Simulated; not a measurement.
**GeTeH₅N: geometry optimisation**

The task: find the minimum of GeTeH₅N nearest to the start.

Method: RKS wB97X-V/def2-SVP; program: unnamed code.

## Step 1: Where the work starts

SMILES `[NH2][GeH2][TeH]`, 8 atoms, charge 0, spin multiplicity 1.

Atoms are counted from 1 here; the program's logs count them from 0.

Bond lengths: N1–Ge2 1.855 Å, N1–H4 1.028 Å, N1–H5 1.027 Å, Ge2–Te3 2.580 Å, Ge2–H6 1.551 Å, Ge2–H7 1.564 Å, Te3–H8 1.681 Å. Angles: Ge2–N1–H4 112.9°, Ge2–N1–H5 112.5°, H4–N1–H5 108.1°, N1–Ge2–Te3 107.5°, N1–Ge2–H6 105.7°, N1–Ge2–H7 117.3°, Te3–Ge2–H6 112.6°, Te3–Ge2–H7 103.9°, H6–Ge2–H7 110.0°, Ge2–Te3–H8 90.7°.

Coordinates:

```
N    -1.0602    0.3655   -0.7467
Ge    0.5039    0.4417    0.2472
Te    1.3484   -1.9772    0.5537
H    -1.5000    1.2863   -0.8709
H    -0.9155   -0.0472   -1.6757
H     0.1142    1.1122    1.5905
H     1.7235    1.1864   -0.3888
H    -0.1221   -2.4250    1.2350
```

## Step 2: Relaxation

input.yaml

```yaml
crystal:
  periodic: [false, false, false]
  atoms:
    - { symbol: "N", position_ang: [-1.060203, 0.365546, -0.746736] }
    - { symbol: Ge, position_ang: [0.503851, 0.441725, 0.247171] }
    - { symbol: Te, position_ang: [1.348365, -1.977242, 0.553698] }
    - { symbol: H, position_ang: [-1.500015, 1.286334, -0.870925] }
    - { symbol: H, position_ang: [-0.915506, -0.047169, -1.675731] }
    - { symbol: H, position_ang: [0.11421, 1.112206, 1.5905] }
    - { symbol: H, position_ang: [1.723466, 1.186402, -0.38876] }
    - { symbol: H, position_ang: [-0.122069, -2.425002, 1.234983] }
basis:
  gaussian: { orbitals: def2-SVP }
hamiltonian:
  xc: { name: wB97X-V }
output:
  forces: true
relax:
  f_tol: 0.003
  max_steps: 120
```

Started as:

```
> dft run input.yaml --threads 1 --pin off --max-ram 2560MiB --backend cpu --events-out ev --progress --plain --runs-dir out
```

Log:

```text
Warning: RAYON_NUM_THREADS=1 ignored (pool sized by the plan → 1); use --threads N
The last accepted step is kept in <dir> (removed where the run ends without a failure and the disk answers)
Engine: dft, aarch64-unknown-linux-gnu
Functional definition: wB97X-V
  parameter omega = 0.3/bohr
  parameter cx = 0.167
  parameter cx1 = 0.603
  parameter cx2 = 1.194
  parameter css0 = 0.556
  parameter css1 = -0.257
  parameter cos0 = 1.219
  parameter cos1 = -1.850
  parameter b = 6.0
  parameter c = 0.01
  exchange = spin_sum(e_x_unif_sr(omega)*poly(b97_u_x, 1 - cx, cx1, cx2)) + cx*exact_x_sr(omega) + exact_x_lr(omega)
  correlation = spin_sum(e_c_pw_same_spin*poly(b97_u_same, css0, css1))
      + integral(e_c_pw_opposite_spin*poly(b97_u_opposite, cos0, cos1)) + vv10(b, c)
1150 factors; integrals over basis functions are off by at most 3.6e-4 eV
299 factors; integrals over basis functions are off by at most 5.2e-7 eV
mean field evaluation 1: about -65365.5621 eV, gradient 4.2e1 eV
mean field evaluation 2: about -65365.5742 eV, gradient 4.3e1 eV
mean field evaluation 4: about -65369.0660 eV, gradient 6.1e-1 eV
mean field evaluation 8: about -65369.0823 eV, gradient 3.0e-2 eV
mean field evaluation 16: about -65369.0823 eV, gradient 5.9e-5 eV
mean field -65369.08227790 eV, -2402.2694649576 hartree, gradient 5.9e-5 eV, S^2 0.000000; 0 other end points of the search recorded, 0 dependent functions left out
the calculation of the forces begins
reference -65369.08227622 eV, -2402.2694648958 hartree; 34, 34 occupied and 63, 63 virtual orbitals, 1150 factors
relax step   1: F+E_penalty+E_count = -65369.08227790 eV  Δ(F+E_penalty+E_count) = +0.000e0 eV  max|allowed force component| = 5.027e-1 eV/Å  Δτ_max = 0.0000 Å  (28 SCF iters, accepted)
these checks for a lower state are left out or cut short: starts, cluster_reference, orbital_swaps, neighbouring_geometries, increment
1150 factors; integrals over basis functions are off by at most 3.8e-4 eV
299 factors; integrals over basis functions are off by at most 5.0e-7 eV
mean field -65369.08821913 eV, -2402.2696832937 hartree, gradient 1.4e-5 eV, S^2 0.000000; 0 other end points of the search recorded, 0 dependent functions left out
the calculation of the forces begins
reference -65369.08821746 eV, -2402.2696832324 hartree; 34, 34 occupied and 63, 63 virtual orbitals, 1150 factors
relax step   2: F+E_penalty+E_count = -65369.08821913 eV  Δ(F+E_penalty+E_count) = -5.941e-3 eV  max|allowed force component| = 5.431e-1 eV/Å  Δτ_max = 0.0769 Å  (33 SCF iters, accepted)
these checks for a lower state are left out or cut short: starts, cluster_reference, orbital_swaps, neighbouring_geometries, increment
1150 factors; integrals over basis functions are off by at most 3.9e-4 eV
299 factors; integrals over basis functions are off by at most 5.1e-7 eV
mean field -65369.10822068 eV, -2402.2704183369 hartree, gradient 1.1e-5 eV, S^2 0.000000; 0 other end points of the search recorded, 0 dependent functions left out
the calculation of the forces begins
reference -65369.10821900 eV, -2402.2704182754 hartree; 34, 34 occupied and 63, 63 virtual orbitals, 1150 factors
relax step   3: F+E_penalty+E_count = -65369.10822068 eV  Δ(F+E_penalty+E_count) = -2.000e-2 eV  max|allowed force component| = 1.631e-1 eV/Å  Δτ_max = 0.0482 Å  (32 SCF iters, accepted)
these checks for a lower state are left out or cut short: starts, cluster_reference, orbital_swaps, neighbouring_geometries, increment
1150 factors; integrals over basis functions are off by at most 4.0e-4 eV
299 factors; integrals over basis functions are off by at most 5.1e-7 eV
mean field evaluation 32: about -65369.0936 eV, gradient 5.0e-3 eV
mean field -65369.10756339 eV, -2402.2703941822 hartree, gradient 9.9e-6 eV, S^2 0.000000; 0 other end points of the search recorded, 0 dependent functions left out
the calculation of the forces begins
reference -65369.10756172 eV, -2402.2703941207 hartree; 34, 34 occupied and 63, 63 virtual orbitals, 1150 factors
relax step   4: F+E_penalty+E_count = -65369.10756339 eV  Δ(F+E_penalty+E_count) = +6.573e-4 eV  max|allowed force component| = 2.280e-1 eV/Å  Δτ_max = 0.0245 Å  (34 SCF iters, rejected (line search))
these checks for a lower state are left out or cut short: starts, cluster_reference, orbital_swaps, neighbouring_geometries, increment
1150 factors; integrals over basis functions are off by at most 4.0e-4 eV
299 factors; integrals over basis functions are off by at most 5.1e-7 eV
mean field -65369.11102058 eV, -2402.2705212315 hartree, gradient 9.8e-6 eV, S^2 0.000000; 0 other end points of the search recorded, 0 dependent functions left out
the calculation of the forces begins
reference -65369.11101891 eV, -2402.2705211700 hartree; 34, 34 occupied and 63, 63 virtual orbitals, 1150 factors
relax step   5: F+E_penalty+E_count = -65369.11102058 eV  Δ(F+E_penalty+E_count) = -2.800e-3 eV  max|allowed force component| = 6.810e-2 eV/Å  Δτ_max = 0.0119 Å  (35 SCF iters, accepted)
these checks for a lower state are left out or cut short: starts, cluster_reference, orbital_swaps, neighbouring_geometries, increment
1150 factors; integrals over basis functions are off by at most 4.1e-4 eV
299 factors; integrals over basis functions are off by at most 5.1e-7 eV
mean field -65369.11196699 eV, -2402.2705560114 hartree, gradient 1.1e-5 eV, S^2 0.000000; 0 other end points of the search recorded, 0 dependent functions left out
the calculation of the forces begins
reference -65369.11196531 eV, -2402.2705559498 hartree; 34, 34 occupied and 63, 63 virtual orbitals, 1150 factors
relax step   6: F+E_penalty+E_count = -65369.11196699 eV  Δ(F+E_penalty+E_count) = -9.464e-4 eV  max|allowed force component| = 8.475e-2 eV/Å  Δτ_max = 0.0395 Å  (32 SCF iters, accepted)
these checks for a lower state are left out or cut short: starts, cluster_reference, orbital_swaps, neighbouring_geometries, increment
1150 factors; integrals over basis functions are off by at most 4.1e-4 eV
299 factors; integrals over basis functions are off by at most 5.1e-7 eV
mean field -65369.11230074 eV, -2402.2705682765 hartree, gradient 1.0e-5 eV, S^2 0.000000; 0 other end points of the search recorded, 0 dependent functions left out
the calculation of the forces begins
reference -65369.11229907 eV, -2402.2705682150 hartree; 34, 34 occupied and 63, 63 virtual orbitals, 1150 factors
relax step   7: F+E_penalty+E_count = -65369.11230074 eV  Δ(F+E_penalty+E_count) = -3.338e-4 eV  max|allowed force component| = 1.316e-2 eV/Å  Δτ_max = 0.0090 Å  (34 SCF iters, accepted)
these checks for a lower state are left out or cut short: starts, cluster_reference, orbital_swaps, neighbouring_geometries, increment
1150 factors; integrals over basis functions are off by at most 4.1e-4 eV
299 factors; integrals over basis functions are off by at most 5.1e-7 eV
mean field evaluation 64: about -65369.1123 eV, gradient 1.3e-5 eV
mean field -65369.11231590 eV, -2402.2705688336 hartree, gradient 1.3e-5 eV, S^2 0.000000; 0 other end points of the search recorded, 0 dependent functions left out
the calculation of the forces begins
reference -65369.11231422 eV, -2402.2705687720 hartree; 34, 34 occupied and 63, 63 virtual orbitals, 1150 factors
relax step   8: F+E_penalty+E_count = -65369.11231590 eV  Δ(F+E_penalty+E_count) = -1.516e-5 eV  max|allowed force component| = 1.270e-2 eV/Å  Δτ_max = 0.0084 Å  (28 SCF iters, accepted)
these checks for a lower state are left out or cut short: starts, cluster_reference, orbital_swaps, neighbouring_geometries, increment
1150 factors; integrals over basis functions are off by at most 4.1e-4 eV
299 factors; integrals over basis functions are off by at most 5.1e-7 eV
mean field -65369.11233065 eV, -2402.2705693756 hartree, gradient 1.5e-5 eV, S^2 0.000000; 0 other end points of the search recorded, 0 dependent functions left out
the calculation of the forces begins
reference -65369.11232897 eV, -2402.2705693140 hartree; 34, 34 occupied and 63, 63 virtual orbitals, 1150 factors
relax step   9: F+E_penalty+E_count = -65369.11233065 eV  Δ(F+E_penalty+E_count) = -1.475e-5 eV  max|allowed force component| = 7.114e-3 eV/Å  Δτ_max = 0.0042 Å  (27 SCF iters, accepted)
these checks for a lower state are left out or cut short: starts, cluster_reference, orbital_swaps, neighbouring_geometries, increment
1150 factors; integrals over basis functions are off by at most 4.1e-4 eV
299 factors; integrals over basis functions are off by at most 5.1e-7 eV
mean field -65369.11234699 eV, -2402.2705699761 hartree, gradient 2.6e-5 eV, S^2 0.000000; 0 other end points of the search recorded, 0 dependent functions left out
the calculation of the forces begins
reference -65369.11234531 eV, -2402.2705699145 hartree; 34, 34 occupied and 63, 63 virtual orbitals, 1150 factors
relax step  10: F+E_penalty+E_count = -65369.11234699 eV  Δ(F+E_penalty+E_count) = -1.634e-5 eV  max|allowed force component| = 3.944e-3 eV/Å  Δτ_max = 0.0072 Å  (27 SCF iters, accepted)
these checks for a lower state are left out or cut short: starts, cluster_reference, orbital_swaps, neighbouring_geometries, increment
1150 factors; integrals over basis functions are off by at most 4.1e-4 eV
299 factors; integrals over basis functions are off by at most 5.1e-7 eV
mean field -65369.11235185 eV, -2402.2705701547 hartree, gradient 9.8e-6 eV, S^2 0.000000; 0 other end points of the search recorded, 0 dependent functions left out
the calculation of the forces begins
reference -65369.11235017 eV, -2402.2705700931 hartree; 34, 34 occupied and 63, 63 virtual orbitals, 1150 factors
relax step  11: F+E_penalty+E_count = -65369.11235185 eV  Δ(F+E_penalty+E_count) = -4.861e-6 eV  max|allowed force component| = 2.677e-3 eV/Å  Δτ_max = 0.0040 Å  (26 SCF iters, accepted)
1150 factors; integrals over basis functions are off by at most 4.1e-4 eV
299 factors; integrals over basis functions are off by at most 5.1e-7 eV
mean field evaluation 96: about -65369.1124 eV, gradient 1.6e-3 eV
mean field -65369.11235185 eV, -2402.2705701547 hartree, gradient 9.8e-6 eV, S^2 0.000000; 1 other end points of the search recorded, 0 dependent functions left out
the calculation of the forces begins
reference -65369.11235017 eV, -2402.2705700931 hartree; 34, 34 occupied and 63, 63 virtual orbitals, 1150 factors
Total energy: -65369.11235017 eV, -2402.2705700931 hartree
Atom 0 at    -1.018499     0.381701    -0.752981 Å, force     0.000806    -0.000188     0.002677 eV/Å
Atom 1 at     0.509364     0.444089     0.253523 Å, force     0.000785    -0.001126    -0.000273 eV/Å
Atom 2 at     1.327866    -1.948471     0.562157 Å, force    -0.000265     0.001782    -0.000226 eV/Å
Atom 3 at    -1.509866     1.266327    -0.866273 Å, force    -0.000648     0.000857    -0.000192 eV/Å
Atom 4 at    -0.928203    -0.077510    -1.656558 Å, force    -0.000089    -0.000909    -0.001947 eV/Å
Atom 5 at     0.132762     1.106387     1.586231 Å, force    -0.000544     0.000098     0.000243 eV/Å
Atom 6 at     1.709205     1.182182    -0.380857 Å, force     0.000538     0.000100    -0.000334 eV/Å
Atom 7 at    -0.130530    -2.411907     1.198959 Å, force    -0.000583    -0.000615     0.000051 eV/Å
Dipole moment:    -0.132870     0.295374    -0.209674 e Å
```

It took 3.2 min on 1 thread of Arm Neoverse V1, shared host; peak memory 0.33 GiB.

Step by step:

```
step  energy from step 1 (eV)  largest force component (eV/Å)
   1                   0.0000                          0.5027
   2                  -0.0059                          0.5431
   3                  -0.0259                          0.1631
   4                  -0.0253                          0.2280
   5                  -0.0287                          0.0681
   6                  -0.0297                          0.0848
   7                  -0.0300                          0.0132
   8                  -0.0300                          0.0127
   9                  -0.0301                          0.0071
  10                  -0.0301                          0.0039
  11                  -0.0301                          0.0027
```

Bonds that changed most:

```
   bond  before (Å)  after (Å)  change (Å)
Ge2–Te3       2.580      2.547      -0.033
 N1–Ge2       1.855      1.831      -0.024
 Te3–H8       1.681      1.657      -0.024
 Ge2–H7       1.564      1.545      -0.019
 Ge2–H6       1.551      1.535      -0.016
  N1–H4       1.028      1.018      -0.010
  N1–H5       1.027      1.018      -0.009
```

## Step 3: Results

| quantity | value |
| --- | --- |
| energy gained | 0.0301 eV |
| root mean square move | 0.031 Å |
| dipole moment | 1.85 D |

**Reading.** Bond lengths: N1–Ge2 1.831 Å, N1–H4 1.018 Å, N1–H5 1.018 Å, Ge2–Te3 2.547 Å, Ge2–H6 1.535 Å, Ge2–H7 1.545 Å, Te3–H8 1.657 Å. Angles: Ge2–N1–H4 115.7°, Ge2–N1–H5 115.4°, H4–N1–H5 109.6°, N1–Ge2–Te3 107.6°, N1–Ge2–H6 106.7°, N1–Ge2–H7 116.0°, Te3–Ge2–H6 112.3°, Te3–Ge2–H7 104.4°, H6–Ge2–H7 109.9°, Ge2–Te3–H8 91.5°. No frequencies were computed here.
